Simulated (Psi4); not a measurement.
# One shape, several levels: C2H3I (vinyl iodide)

Wanted: a comparison of 4 runs (wB97X-D3(BJ)/STO-3G, HCTH/120/DZVP, N12-D3(0)/DZVP, MP2/def2-TZVP) of C2H3I (vinyl iodide). 

The results are computed with Psi4 1.11.

2 further runs of the same task are left out: 1 that didn't finish, 1 set aside as unsound or not needed.

## (1) The structure to begin with

C2H3I has 6 atoms, charge 0, and is taken as a singlet. SMILES: `C=CI`. The shape is that of a GFN2-xTB optimisation.

Bond lengths: C1–C2 1.314 Å, C2–I3 2.108 Å, C1–H4 1.077 Å, C1–H5 1.078 Å, C2–H6 1.077 Å. Angles: C1–C2–I3 123.3°, C1–C2–H6 124.0°, I3–C2–H6 112.7°, C2–C1–H4 122.8°, C2–C1–H5 120.5°, H4–C1–H5 116.7°.

## (2) A single-point energy at wB97X-D3(BJ)/STO-3G (run 1)

job.dat reads:

```
memory 1600 mb

molecule mol {
  0 1
  C     -0.623630     0.074510    -0.453950
  C      0.367050     0.159830     0.405510
  I      1.855940    -1.318090     0.606980
  H     -0.746580    -0.761190    -1.121300
  H     -1.360720     0.858360    -0.517770
  H      0.507930     0.986570     1.080530
}

set globals {
  scf_type pk
}

energy("wb97x-d3bj/STO-3G")
print_variables()
```

Run with:

```sh
$ psi4 -i job.dat -o job.out -n 1
```

job.out:

```text
[...]
  Running in c1 symmetry.
[...]
  Nuclear repulsion =  189.957775758806378
[...]
  Multiplicity = 1
[...]
  Nalpha       = 34
  Nbeta        = 34
[...]
    Number of basis functions: 40
[...]
   @RKS iter   1: -6929.78854296189274   -2.21063e+00   6.20451e-03 ADIIS/DIIS
[...]
   @RKS iter   7: -6929.84775510732379   -7.10834e-08   4.12044e-07 DIIS
[...]
  @RKS Final Energy: -6929.84775510732379
   => Energetics <=
    Nuclear Repulsion Energy =            189.9577757588063776
    One-Electron Energy =               -9922.4675073078415153
    Two-Electron Energy =                2950.8594340079089307
    DFT Exchange-Correlation Energy =    -148.1856446422646911
    Empirical Dispersion Energy =          -0.0118129239331562
    VV10 Nonlocal Energy =                  0.0000000000000000
    Total Energy =                      -6929.8477551073237919
[...]
 Multipole Moments:
 ------------------------------------------------------------------------------------
     Multipole            Electronic (a.u.)      Nuclear  (a.u.)        Total (a.u.)
 ------------------------------------------------------------------------------------
 L = 1.  Multiply by 2.5417464519 to convert [e a0] to [Debye]
 Dipole X            :         12.3363910          -12.7545789           -0.4181879
 Dipole Y            :         -8.6777266            9.0724797            0.3947531
 Dipole Z            :          4.0912034           -4.1616902           -0.0704868
 Magnitude           :                                                    0.5793786
[...]
```

Wall time 5.1 s (1 thread of Intel Xeon at 2.60GHz (Ice Lake), shared host); peak memory 0.29 GiB.

## (3) The charge distribution at HCTH/120/DZVP (ddCOSMO acetone) (run 2)

run.py reads:

```python
import psi4

psi4.set_memory(1600000000)
psi4.set_num_threads(1)
psi4.set_output_file('output.dat', False)

molecule = psi4.geometry("""
C     -0.623630     0.074510    -0.453950
C      0.367050     0.159830     0.405510
I      1.855940    -1.318090     0.606980
H     -0.746580    -0.761190    -1.121300
H     -1.360720     0.858360    -0.517770
H      0.507930     0.986570     1.080530
symmetry c1
""")

psi4.set_options({
    'basis': 'DZVP',
    'scf_type': 'pk',
    'ddx': True,
    'ddx_model': 'cosmo',
    'ddx_solvent': 'acetone',
    'ddx_radii_set': 'uff',
})

e, wfn = psi4.energy('hcth120', return_wfn=True)
psi4.oeprop(wfn, 'LOWDIN_CHARGES', 'ESP_AT_NUCLEI', 'QUADRUPOLE', title='HCTH120')
print(f'total energy {e:.8f} hartree = {e * 27.211386:.5f} eV')
```

Run with:

```sh
$ python run.py
```

output.dat:

```text
[...]
  Running in c1 symmetry.
[...]
  Nuclear repulsion =  189.957775758806378
[...]
  Multiplicity = 1
[...]
  Nalpha       = 34
  Nbeta        = 34
[...]
    Number of basis functions: 70
[...]
   @RKS iter   1: -7001.58743483868784   -9.34649e-01   1.22952e-02 DIIS/ADIIS
[...]
   @RKS iter   9: -7002.06582775156676   -2.38169e-08   3.22001e-07 DIIS
[...]
  @RKS Final Energy: -7002.06582775156676
   => Energetics <=
    Nuclear Repulsion Energy =            189.9577757588063776
    One-Electron Energy =               -9993.3585589492213330
    Two-Electron Energy =                2993.9580543609772576
    DFT Exchange-Correlation Energy =    -192.6197646367436107
    Empirical Dispersion Energy =           0.0000000000000000
    VV10 Nonlocal Energy =                  0.0000000000000000
    DD Solvation Energy =                 -0.0033342853853544
    Total Energy =                      -7002.0658277515667578
[...]
 Multipole Moments:
 ------------------------------------------------------------------------------------
     Multipole            Electronic (a.u.)      Nuclear  (a.u.)        Total (a.u.)
 ------------------------------------------------------------------------------------
 L = 1.  Multiply by 2.5417464519 to convert [e a0] to [Debye]
 Dipole X            :         12.2093431          -12.7545789           -0.5452359
 Dipole Y            :         -8.6089817            9.0724797            0.4634980
 Dipole Z            :          4.0351117           -4.1616902           -0.1265784
 Magnitude           :                                                    0.7267287
 L = 2.  Multiply by 1.3450342976 to convert [e a0^2] to [Debye ang]
 Quadrupole XX       :       -226.7296996          198.8553742          -27.8743254
 Quadrupole XY       :        125.0418739         -127.8915863           -2.8497124
[...]
```

The script printed:

```text
total energy -7002.06582775 hartree = -190535.91604 eV
```

Wall time 11 s (1 thread of Intel Xeon at 2.60GHz (Ice Lake), shared host); peak memory 0.47 GiB.

Atomic charges (e):

```csv
atom,Löwdin
C1,-0.305
C2,-0.346
I3,+0.130
H4,+0.171
H5,+0.175
H6,+0.175
```

Run 3 isn't shown in full; the table further down has it.

## (4) A single-point energy at MP2/def2-TZVP (core potential) (run 4)

calc.py reads:

```python
import psi4

psi4.set_memory('1600 MB')
psi4.set_num_threads(1)
psi4.core.set_output_file('run.log', False)

mol = psi4.geometry("""
0 1
C     -0.623630     0.074510    -0.453950
C      0.367050     0.159830     0.405510
I      1.855940    -1.318090     0.606980
H     -0.746580    -0.761190    -1.121300
H     -1.360720     0.858360    -0.517770
H      0.507930     0.986570     1.080530
symmetry c1
""")

psi4.set_options({
    'basis': 'def2-TZVP',
    'puream': True,
    'e_convergence': 1e-09,
    'd_convergence': 1e-08,
    'scf_type': 'pk',
    'num_frozen_docc': 6,
    'mp2_type': 'conv',
})

result, w = psi4.energy("mp2", return_wfn=True)
print(f'total energy {result:.8f} hartree = {result * 27.211386:.5f} eV')
```

Run with:

```sh
$ python calc.py
```

run.log:

```text
[...]
    !!!  WARNING: ECP capability is in beta. Please check occupations closely.  !!!
[...]
  Running in c1 symmetry.
[...]
  Nuclear repulsion =  104.687587581209115
[...]
  Multiplicity = 1
[...]
  Nalpha       = 20
  Nbeta        = 20
[...]
    Number of basis functions: 130
[...]
   @RHF iter   1:  -373.99332613028827   -3.26029e+00   4.40504e-03 DIIS/ADIIS
[...]
   @RHF iter  12:  -374.13999011047696   -1.50067e-11   6.90677e-09 DIIS
[...]
  @RHF Final Energy:  -374.13999011047696
   => Energetics <=
    Nuclear Repulsion Energy =            104.6875875812091152
    One-Electron Energy =                -829.5748067856245598
    Two-Electron Energy =                 350.7472290939385289
    Total Energy =                       -374.1399901104769583
[...]
 Multipole Moments:
 ------------------------------------------------------------------------------------
     Multipole            Electronic (a.u.)      Nuclear  (a.u.)        Total (a.u.)
 ------------------------------------------------------------------------------------
 L = 1.  Multiply by 2.5417464519 to convert [e a0] to [Debye]
 Dipole X            :         31.1186520          -31.6073341           -0.4886821
 Dipole Y            :        -22.2607723           22.6586394            0.3978671
 Dipole Z            :         10.0680227          -10.1933913           -0.1253685
 Magnitude           :                                                    0.6425151
[...]
	SCS-MP2 Total Energy (a.u.)        :  -374.89565819256927
	SOS-MP2 Total Energy (a.u.)        :  -374.80994587396128
	SCSN-MP2 Total Energy (a.u.)       :  -374.59255115272725
[...]
	SOS-PI-MP2 Total Energy (a.u.)     :  -374.92160516787533
[...]
	MP2 Total Energy (a.u.)            :  -374.95542353587126
[...]
```

On the terminal:

```text
total energy -374.95542354 hartree = -10203.05676 eV
```

Wall time 19 s (1 thread of Intel Xeon at 2.60GHz (Ice Lake), shared host); peak memory 1 GiB.

## (5) The series

```
run                            level        task  symmetry   energy (Eh)  dipole moment (D)  HOMO energy (eV)  LUMO energy (eV)  wall time
  1              wB97X-D3(BJ)/STO-3G      energy      auto  -6929.847755               1.47             -7.29              5.51      5.1 s
  2  HCTH/120/DZVP (ddCOSMO acetone)  properties        c1  -7002.065828               1.85             -6.27             -1.76       11 s
  3                   N12-D3(0)/DZVP      energy      auto  -7002.506240               1.39             -5.80             -1.41      7.2 s
  4   MP2/def2-TZVP (core potential)      energy        c1   -374.955424                  –             -9.43              2.68       19 s
```

## (6) Outcome

```
                                          quantity          value
                               run 4: total energy  -374.95542 Eh
        run 4: HOMO energy (Hartree–Fock orbitals)       -9.43 eV
        run 4: LUMO energy (Hartree–Fock orbitals)        2.68 eV
      run 4: HOMO–LUMO gap (Hartree–Fock orbitals)       12.10 eV
run 4: correlation energy (6 core orbitals frozen)     -815.4 mEh
```

In words: Over runs 1, 2, 3 the dipole moment (its size) runs from 1.39 D (N12-D3(0)/DZVP) to 1.85 D (HCTH/120/DZVP). The two ends differ in method and solvent. Over runs 1, 2, 3 the HOMO–LUMO gap runs from 4.39 eV (N12-D3(0)/DZVP) to 12.80 eV (wB97X-D3(BJ)/STO-3G). The two ends differ in method and basis. Totals of different functionals can't be ranked against each other. Some runs of one species differ in core potentials or relativity; totals across that change don't compare. In run 1 the basis is minimal, so the values are rough. In runs 1, 2, 3 relativity is left out where basis or elements ask for it. All runs together took 41 s, the longest 19 s.
